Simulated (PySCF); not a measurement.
# 2,2-dimethyl-1,3-dichloropropane (C5H10Cl2): a tour of settings, part 2 of 2

PySCF 2.14.0. Atoms count from 0. The steps go on from the part before.

## 5. TDDFT and polarisability: PBE0/def2-SVPD

What the job is given:

```
{"job": {"kind": "uv", "xc": "PBE0", "basis": "def2-SVPD", "nstates": 3, "ntriplets": 5, "tda": false, "scf": {"damp": 0.3}}, "charge": 0, "multiplicity": 1}
C     -0.522475    -1.092894     0.979389
C     -0.039403     0.001886     0.023481
C     -1.060843     1.142838    -0.009433
C      1.312721     0.510202     0.529833
Cl     1.960849     1.831877    -0.474481
C      0.097764    -0.552111    -1.396981
Cl     1.227156    -1.927972    -1.483181
H      0.188017    -1.914317     1.014670
H     -0.642229    -0.693632     1.983290
H     -1.481608    -1.481559     0.646482
H     -1.180903     1.564258     0.985589
H     -2.027039     0.776843    -0.347323
H     -0.734672     1.932535    -0.680959
H      2.054686    -0.287857     0.511865
H      1.219177     0.905412     1.540721
H     -0.862961    -0.914969    -1.761247
H      0.484766     0.211492    -2.071624
```

With the program's defaults for keys left out, this is: TDDFT PBE0/def2-SVPD, vertical, gas phase, core orbitals frozen in the response.

The program printed:

```text
damping 0.30 in the first 6 cycles
final grid: 133256 points
cycle   1  E = -1115.9857366404  dE =  5.351e-01  |g| = 3.407e-01  |ddm| = 1.155e+01
cycle   2  E = -1116.0129609358  dE = -2.722e-02  |g| = 1.597e-01  |ddm| = 1.709e+00
cycle   3  E = -1116.0174941743  dE = -4.533e-03  |g| = 8.341e-02  |ddm| = 5.346e-01
cycle   4  E = -1116.0186391004  dE = -1.145e-03  |g| = 5.086e-02  |ddm| = 3.108e-01
cycle   5  E = -1116.0190102027  dE = -3.711e-04  |g| = 3.294e-02  |ddm| = 1.853e-01
cycle   6  E = -1116.0187348393  dE =  2.754e-04  |g| = 4.663e-02  |ddm| = 1.829e-01
cycle   7  E = -1116.0181333358  dE =  6.015e-04  |g| = 6.713e-02  |ddm| = 2.689e-01
cycle   8  E = -1116.0192818998  dE = -1.149e-03  |g| = 3.548e-03  |ddm| = 1.641e-01
cycle   9  E = -1116.0192852265  dE = -3.327e-06  |g| = 1.320e-04  |ddm| = 9.011e-03
cycle  10  E = -1116.0192852299  dE = -3.451e-09  |g| = 6.117e-05  |ddm| = 5.822e-04
cycle  11  E = -1116.0192852308  dE = -8.722e-10  |g| = 7.403e-06  |ddm| = 1.663e-04
converged SCF energy = -1116.0192852308

Static polarisability (au): isotropic 87.828, principal 78.615 90.535 94.335

Singlet excitations
state   eV       nm        f      main configurations
  1   7.4259    167.0   0.00531   H-1->L 0.36, H-1->L+2 0.22, H-2->L+1 0.20
  2   7.4331    166.8   0.00329   H-1->L+1 0.42, H->L 0.20, H-2->L 0.10
  3   7.4979    165.4   0.00945   H->L 0.33, H-1->L+1 0.16, H-3->L+1 0.15

Triplet excitations (Tamm-Dancoff, eV): 6.7553 6.7627 6.8400 6.8598 7.7581
```

Run time: 43 s. Hardware: 1 thread of Arm Neoverse V1, shared host; peak memory 0.92 GiB.

The orbitals next to the gap, with their largest atomic shares:

```csv
orbital,eV,atoms
HOMO−3,-8.76,"Cl4 38 %, Cl6 38 %, C1 7 %"
HOMO−2,-8.63,"Cl6 38 %, Cl4 38 %, C5 7 %"
HOMO−1,-8.42,"Cl4 37 %, Cl6 37 %, C3 7 %"
HOMO,-8.37,"Cl6 34 %, Cl4 34 %, C5 7 %"
LUMO,0.40,"Cl6 12 %, Cl4 12 %, C2 10 %"
LUMO+1,0.54,"Cl4 28 %, Cl6 28 %, C3 9 %"
LUMO+2,0.74,"Cl4 27 %, Cl6 27 %, C3 11 %"
```

With each of the 3 states as a Gaussian band of 0.4 eV half-width at 1/e, the curve within the window shown has maxima at 166 nm (ε 730) L/(mol cm). Beyond the last state computed it falls off for lack of states. The curve at chosen wavelengths:

```tsv
nm	ε (L/mol/cm)
159	367
160	441
161	515
162	583
163	641
164	686
165	715
166	725
167	718
168	694
169	655
170	605
171	547
172	484
173	420
174	357
175	298
176	245
177	197
178	156
179	122
180	94
181	71
```

Further results of this job:

```csv
property,computed
dipole moment (D),2.55
polarisability (Å³),13.01
HOMO–LUMO gap (eV),8.77
−ε(HOMO) (eV),8.37
```

## 6. Excited states and response: B97-D/STO-3G

Same as in step 5 but for these lines:

```diff
@@ -1,2 +1,2 @@
-{"job": {"kind": "uv", "xc": "PBE0", "basis": "def2-SVPD", "nstates": 3, "ntriplets": 5, "tda": false, "scf": {"damp": 0.3}}, "charge": 0, "multiplicity": 1}
+{"job": {"kind": "uv", "xc": "B97-D", "basis": "STO-3G", "nstates": 6, "ntriplets": 2, "tda": true}, "charge": 0, "multiplicity": 1}
 C     -0.522475    -1.092894     0.979389
```

Level: TDA B97-D/STO-3G, vertical, gas phase, core orbitals frozen in the response.

The program printed:

```text
coarse grid: 14880 points
cycle   1  E = -1104.6584428021  dE = -1.492e-01  |g| = 2.925e-01  |ddm| = 4.976e+00
cycle   2  E = -1104.6460202650  dE =  1.242e-02  |g| = 3.814e-01  |ddm| = 1.195e+00
cycle   3  E = -1104.6970915247  dE = -5.107e-02  |g| = 4.351e-02  |ddm| = 6.176e-01
cycle   4  E = -1104.6977340764  dE = -6.426e-04  |g| = 8.123e-03  |ddm| = 7.366e-02
cycle   5  E = -1104.6977537870  dE = -1.971e-05  |g| = 2.320e-03  |ddm| = 1.521e-02
cycle   6  E = -1104.6977557166  dE = -1.930e-06  |g| = 2.350e-04  |ddm| = 3.896e-03
final grid: 133256 points
cycle   7  E = -1104.5793679469  dE =  2.040e-05  |g| = 1.608e-02  |ddm| = 4.378e-02
cycle   8  E = -1104.5792934964  dE =  7.445e-05  |g| = 2.195e-02  |ddm| = 5.654e-02
cycle   9  E = -1104.5794565970  dE = -1.631e-04  |g| = 1.045e-03  |ddm| = 3.251e-02
cycle  10  E = -1104.5794569378  dE = -3.408e-07  |g| = 6.822e-05  |ddm| = 1.464e-03
cycle  11  E = -1104.5794569401  dE = -2.232e-09  |g| = 7.323e-06  |ddm| = 1.615e-04
cycle  12  E = -1104.5794569401  dE = -3.001e-11  |g| = 1.489e-06  |ddm| = 1.916e-05
converged SCF energy = -1104.5794569401

Static polarisability (au): isotropic 34.284, principal 27.462 35.790 39.598

Singlet excitations
state   eV       nm        f      main configurations
  1   8.2023    151.2   0.00211   H->L 0.69, H-2->L+1 0.23
  2   8.2138    150.9   0.00002   H->L+1 0.41, H-1->L 0.34, H-2->L 0.18
  3   8.2704    149.9   0.00002   H-1->L 0.40, H-2->L 0.22, H->L+1 0.19
  4   8.3041    149.3   0.00676   H-1->L+1 0.58, H-3->L 0.34
  5   8.8349    140.3   0.00813   H-2->L 0.41, H->L+1 0.32
  6   8.8370    140.3   0.00705   H-2->L+1 0.48, H->L 0.23, H-1->L+1 0.10

Triplet excitations (Tamm-Dancoff, eV): 7.8105 7.8276
```

It took 8.2 s on 1 thread of Arm Neoverse V1, shared host; peak memory 0.4 GiB.

This run: HOMO -5.15 eV, LUMO 2.95 eV; lowest singlet 8.20 eV.

## 7. Run by run: electronic excitations

Excitations and ground-state properties, with basis size and wall time:

```csv
run,lowest singlet (eV),brightest (eV),f,gap (eV),α (Å³),μ (D),functions,time
PBE0/def2-SVPD,7.43,7.50,0.009,8.77,13.01,2.55,234,43 s
B97-D/STO-3G,8.20,8.83,0.008,8.10,5.08,2.80,53,8.2 s
```

## 8. Results

The summary covers parts 1 to 2.

```
                                                              quantity                                            value
13C shifts against TMS (KT2/pcSseg-1, means over atoms taken as alike)                             56.7, 42.9, 24.8 ppm
 1H shifts against TMS (KT2/pcSseg-1, means over atoms taken as alike)                                   3.69, 1.02 ppm
   shieldings of Cl (KT2/pcSseg-1, a mean where the table joins atoms)                                    Cl4 889.7 ppm
                      largest coupling of the table (LC-wPBE/def2-SVP)  1J(C,H) C3–H13, 182.3 Hz (mean over like pairs)
                                       lowest singlet (PBE0/def2-SVPD)                      7.43 eV (167 nm), f = 0.005
                              brightest single state of those computed                      state 3, 7.50 eV, f = 0.009
                                                        lowest triplet                                          6.76 eV
                                           range of the lowest singlet                                  7.43 to 8.20 eV
                                         property runs in this session  5, of which 1 failed and 1 gave unsound results
```

In words: Single values in the summary come from the first sound run of each kind (KT2/pcSseg-1; LC-wPBE/def2-SVP; PBE0/def2-SVPD), which need not be the best level. C3, C5 (mean) (sp3 CH2 bonded to Cl) lies farthest downfield among carbon, at 56.7 ppm; pulled downfield by the heteroatom. H13, H14, H15, H16 (mean) (hydrogen on an sp3 CH2 bonded to Cl) lies farthest downfield among hydrogen, at 3.69 ppm; its carbon carries Cl, hence the downfield position. At KT2/pcSseg-1: The largest span, 304 ppm, is at Cl4, Cl6, where the paramagnetic term is -259 ppm. In the run at LC-wPBE/def2-SVP, the largest coupling of the table is C3–H13 (mean over like pairs), 182.3 Hz, of which the Fermi-contact term gives 181.3 Hz. Couplings across rotatable bonds belong to this one conformer; where others are populated, the observed values are averages. The lowest singlet, at 7.43 eV, is HOMO−1→LUMO 0.36, HOMO−1→LUMO+2 0.22 and is weak; of the 3 states computed, the strongest absorption comes from state 3 at 7.50 eV (the last computed, so partners may be missing). The lowest triplet lies 0.67 eV below the lowest singlet (triplets in Tamm-Dancoff, singlets in full TDDFT). The lowest singlet runs from 7.43 eV (PBE0/def2-SVPD) to 8.20 eV (B97-D/STO-3G), while the orbital gap spans 8.10 to 8.77 eV. A minimal basis can't describe excited states, so its value is no measure of the functional. Some runs use the Tamm-Dancoff approximation and others full TDDFT, which shifts states apart from functional and basis. The lowest state need not be the same one in every run. The runs solved for a few states only, so the brightest column depends on that window. Couplings from bases without tight functions are rough.
